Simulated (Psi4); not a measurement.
# SbClF (SMILES [F][Sb][Cl]): U-wB97X/def2-SVP (core potential)

What is the vertical doublet–quartet gap of SbClF at U-wB97X/def2-SVP (core potential)? The job is set up through a QCSchema input.

Program for the calculation: Psi4 1.11.

4 further runs of the same task are left out: 3 that didn't finish, 1 set aside as unsound or not needed.

## Step 1: Starting point

SbClF: 3 atoms, total charge 0, spin state doublet. As SMILES, `[F][Sb][Cl]`. The coordinates come from a PBE0-D4/def2-TZVP relaxation.

Bond lengths: F1–Sb2 1.911 Å, Sb2–Cl3 2.329 Å. Angles: F1–Sb2–Cl3 96.7°.

## Step 2: Energy and gradient at U-wB97X/def2-SVP (core potential)

job.json reads:

```json
{
 "schema_name": "qcschema_input",
 "schema_version": 1,
 "molecule": {
  "schema_name": "qcschema_molecule",
  "schema_version": 2,
  "symbols": ["F", "Sb", "Cl"],
  "geometry": [-1.66050235, 2.32776464, -0.6568688, -1.13553643, -1.24400671, -0.69390743, 2.77544076, -1.20602321, 1.32564288],
  "molecular_charge": 0,
  "molecular_multiplicity": 2,
  "fix_symmetry": "c1",
  "fix_com": true,
  "fix_orientation": true
 },
 "driver": "gradient",
 "model": {
  "method": "wb97x",
  "basis": "def2-SVP"
 },
 "keywords": {
  "reference": "uks",
  "puream": true,
  "e_convergence": 1e-09,
  "d_convergence": 1e-08,
  "scf_type": "pk",
  "dft_radial_points": 99,
  "dft_spherical_points": 590,
  "maxiter": 200
 }
}
```

Started as:

```bash
$ psi4 --qcschema job.json -n 1 --memory 1600MB
```

stdout:

```text
[...]
    !!!  WARNING: ECP capability is in beta. Please check occupations closely.  !!!
[...]
  Running in c1 symmetry.
[...]
  Nuclear repulsion =  171.629092775516824
[...]
  Multiplicity = 2
[...]
  Nalpha       = 25
  Nbeta        = 24
[...]
    Number of basis functions: 58
[...]
   @UKS iter   1:  -800.02523123930382   -2.17793e+00   8.50096e-03 DIIS/ADIIS
[...]
   @UKS iter  14:  -800.12336020081216   -7.27596e-12   6.67215e-09 DIIS
[...]
   @S^2 Observed:                7.531173327E-01
[...]
    Orbital Energies [Eh]
    ---------------------
    Alpha Occupied:
       1A   -101.465320     2A    -24.713010     3A     -9.538421
       4A     -7.304388     5A     -7.298099     6A     -7.297503
       7A     -5.878380     8A     -4.116603     9A     -4.112587
      10A     -4.108851    11A     -1.484738    12A     -1.477450
      13A     -1.473181    14A     -1.470983    15A     -1.469801
      16A     -1.236252    17A     -0.942096    18A     -0.691597
      19A     -0.529215    20A     -0.521226    21A     -0.515002
      22A     -0.443959    23A     -0.436439    24A     -0.422160
      25A     -0.302978
    Alpha Virtual:
[...]
  @UKS Final Energy:  -800.12336020081216
   => Energetics <=
    Nuclear Repulsion Energy =            171.6290927755168241
    One-Electron Energy =               -1536.9323891797428132
    Two-Electron Energy =                 607.9261979830089331
    DFT Exchange-Correlation Energy =     -42.7462617795951800
    Empirical Dispersion Energy =           0.0000000000000000
    VV10 Nonlocal Energy =                  0.0000000000000000
    Total Energy =                       -800.1233602008121579
[...]
 Multipole Moments:
 ------------------------------------------------------------------------------------
     Multipole            Electronic (a.u.)      Nuclear  (a.u.)        Total (a.u.)
 ------------------------------------------------------------------------------------
 L = 1.  Multiply by 2.5417464519 to convert [e a0] to [Debye]
 Dipole X            :         -6.7691036            6.1206339           -0.6484697
 Dipole Y            :         27.2190857          -28.1646671           -0.9455815
 Dipole Z            :         -1.0800080            0.6642389           -0.4157691
 Magnitude           :                                                    1.2196316
[...]
  -Total Gradient:
     Atom            X                  Y                   Z
    ------   -----------------  -----------------  -----------------
       1        0.002553479247    -0.012729481649     0.000219910687
       2        0.005207127178     0.012159437202     0.003731919881
       3       -0.007918511028     0.000473327601    -0.004041568876
[...]
```

The result, in JSON:

```text
{
 "driver": "gradient",
 "model": {
  "method": "wb97x",
  "basis": "def2-SVP"
 },
 "success": true,
 "return_result": [0.0025534792470357746, -0.012729481649423946, 0.00021991068652922396, 0.005207127178315993, 0.01215943720214048, 0.0037319198806375076, -0.007918511028054465, 0.00047332760099846904, -0.004041568876351771],
 "properties": {
  "calcinfo_nbasis": 58,
  "calcinfo_nmo": 58,
  "calcinfo_nalpha": 25,
  "calcinfo_nbeta": 24,
  "calcinfo_natom": 3,
  "nuclear_repulsion_energy": 171.62909277551682,
  "return_energy": -800.1233602008122,
  "return_gradient": [0.0025534792470357746, -0.012729481649423946, 0.00021991068652922396, 0.005207127178315993, 0.01215943720214048, 0.0037319198806375076, -0.007918511028054465, 0.00047332760099846904, -0.004041568876351771],
  "scf_one_electron_energy": -1536.9323891797428,
  "scf_two_electron_energy": 607.9261979830089,
  "scf_xc_energy": -42.74626177959518,
  "scf_dipole_moment": [-0.6484696859961119, -0.9455814719120816, -0.41576911993820165],
  "scf_total_energy": -800.1233602008122,
  "scf_total_gradient": [0.0025534792470357746, -0.012729481649423946, 0.00021991068652922396, 0.005207127178315993, 0.01215943720214048, 0.0037319198806375076, -0.007918511028054465, 0.00047332760099846904, -0.004041568876351771],
  "scf_iterations": 14
 }
}
```

Run time: 30 s. Hardware: 1 thread of Intel Xeon at 2.50GHz (Skylake/Cascade Lake), shared host; peak memory 0.46 GiB.

## Step 3: The quartet, same level

clfsb.json reads:

```json
{
  "schema_name": "qcschema_input",
  "schema_version": 1,
  "molecule": {
    "schema_name": "qcschema_molecule",
    "schema_version": 2,
    "symbols": ["F", "Sb", "Cl"],
    "geometry": [-1.66050235, 2.32776464, -0.6568688, -1.13553643, -1.24400671, -0.69390743, 2.77544076, -1.20602321, 1.32564288],
    "molecular_charge": 0,
    "molecular_multiplicity": 4,
    "fix_symmetry": "c1"
  },
  "driver": "gradient",
  "model": {
    "method": "wb97x",
    "basis": "def2-SVP"
  },
  "keywords": {
    "reference": "uks",
    "puream": true,
    "e_convergence": 1e-09,
    "d_convergence": 1e-08,
    "scf_type": "pk",
    "dft_radial_points": 99,
    "dft_spherical_points": 590,
    "maxiter": 200
  }
}
```

Started as:

```bash
$ psi4 --qcschema clfsb.json -n 1 --memory 1600MB
```

stdout:

```text
[...]
    !!!  WARNING: ECP capability is in beta. Please check occupations closely.  !!!
[...]
  Running in c1 symmetry.
[...]
  Nuclear repulsion =  171.629092775516796
[...]
  Multiplicity = 4
[...]
  Nalpha       = 26
  Nbeta        = 23
[...]
    Number of basis functions: 58
[...]
   @UKS iter   1:  -799.81327650534126   -2.01003e+00   7.83850e-03 ADIIS/DIIS
[...]
   @UKS iter  23:  -799.91431620001140   -3.41061e-13   8.34680e-09 DIIS
[...]
   @S^2 Observed:                3.755125872E+00
[...]
    Orbital Energies [Eh]
    ---------------------
    Alpha Occupied:
       1A   -101.512367     2A    -24.731396     3A     -9.586082
       4A     -7.358801     5A     -7.344163     6A     -7.343287
       7A     -5.868036     8A     -4.108967     9A     -4.100411
      10A     -4.097510    11A     -1.475136    12A     -1.468737
      13A     -1.466815    14A     -1.459338    15A     -1.457334
      16A     -1.252637    17A     -0.993058    18A     -0.711288
      19A     -0.568722    20A     -0.533208    21A     -0.531335
      22A     -0.484734    23A     -0.479080    24A     -0.471127
      25A     -0.309608    26A     -0.216494
    Alpha Virtual:
[...]
  @UKS Final Energy:  -799.91431620001140
   => Energetics <=
    Nuclear Repulsion Energy =            171.6290927755167957
    One-Electron Energy =               -1536.1602147840858379
    Two-Electron Energy =                 607.3385472362733708
    DFT Exchange-Correlation Energy =     -42.7217414277156919
    Empirical Dispersion Energy =           0.0000000000000000
    VV10 Nonlocal Energy =                  0.0000000000000000
    Total Energy =                       -799.9143162000113989
[...]
 Multipole Moments:
 ------------------------------------------------------------------------------------
     Multipole            Electronic (a.u.)      Nuclear  (a.u.)        Total (a.u.)
 ------------------------------------------------------------------------------------
 L = 1.  Multiply by 2.5417464519 to convert [e a0] to [Debye]
 Dipole X            :        -29.9189836           30.0452312            0.1262476
 Dipole Y            :        -14.1890110           13.4444810           -0.7445300
 Dipole Z            :          0.0000003           -0.0000000            0.0000003
 Magnitude           :                                                    0.7551579
[...]
  -Total Gradient:
     Atom            X                  Y                   Z
    ------   -----------------  -----------------  -----------------
       1       -0.008796078350    -0.025741104910    -0.000000005372
       2        0.094920536013     0.036504738721     0.000000013353
       3       -0.085809699968    -0.010576011367    -0.000000008074
[...]
```

The result, in JSON:

```text
{
 "driver": "gradient",
 "model": {
  "method": "wb97x",
  "basis": "def2-SVP"
 },
 "success": true,
 "return_result": [-0.008796078350217881, -0.02574110490992465, -5.372442221519169e-09, 0.09492053601291642, 0.0365047387210696, 1.335322823513009e-08, -0.08580969996829396, -0.010576011366968693, -8.073758167064928e-09],
 "properties": {
  "calcinfo_nbasis": 58,
  "calcinfo_nmo": 58,
  "calcinfo_nalpha": 26,
  "calcinfo_nbeta": 23,
  "calcinfo_natom": 3,
  "nuclear_repulsion_energy": 171.6290927755168,
  "return_energy": -799.9143162000114,
  "return_gradient": [-0.008796078350217881, -0.02574110490992465, -5.372442221519169e-09, 0.09492053601291642, 0.0365047387210696, 1.335322823513009e-08, -0.08580969996829396, -0.010576011366968693, -8.073758167064928e-09],
  "scf_one_electron_energy": -1536.1602147840858,
  "scf_two_electron_energy": 607.3385472362734,
  "scf_xc_energy": -42.72174142771569,
  "scf_dipole_moment": [0.12624764688667867, -0.7445300244552016, 2.7558815669091655e-07],
  "scf_total_energy": -799.9143162000114,
  "scf_total_gradient": [-0.008796078350217881, -0.02574110490992465, -5.372442221519169e-09, 0.09492053601291642, 0.0365047387210696, 1.335322823513009e-08, -0.08580969996829396, -0.010576011366968693, -8.073758167064928e-09],
  "scf_iterations": 23
 }
}
```

It took 41 s on 1 thread of Intel Xeon at 2.50GHz (Skylake/Cascade Lake), shared host; peak memory 0.46 GiB.

## Step 4: What came out

Level: U-wB97X/def2-SVP (core potential).

| quantity | value |
| --- | --- |
| doublet: total energy | -800.12336 Eh |
| doublet: dipole moment | 3.10 D |
| doublet: HOMO energy (highest over α and β) | -8.24 eV |
| doublet: LUMO energy (lowest over α and β) | -1.40 eV |
| doublet: ⟨S²⟩ | 0.753 |
| doublet: largest force on an atom | 0.707 eV/Å |
| quartet: total energy | -799.91432 Eh |
| quartet: dipole moment | 1.92 D |
| quartet: HOMO energy (highest over α and β) | -5.89 eV |
| quartet: LUMO energy (lowest over α and β) | -5.32 eV |
| quartet: ⟨S²⟩ | 3.755 |
| quartet: largest force on an atom | 5.230 eV/Å |
| vertical energy of the quartet above the doublet | 5.688 eV |

In words: At this shape the quartet lies 5.69 eV (131 kcal/mol) above the doublet. The largest force (doublet) is 0.71 eV/Å: the shape isn't a stationary point for this species at this level.
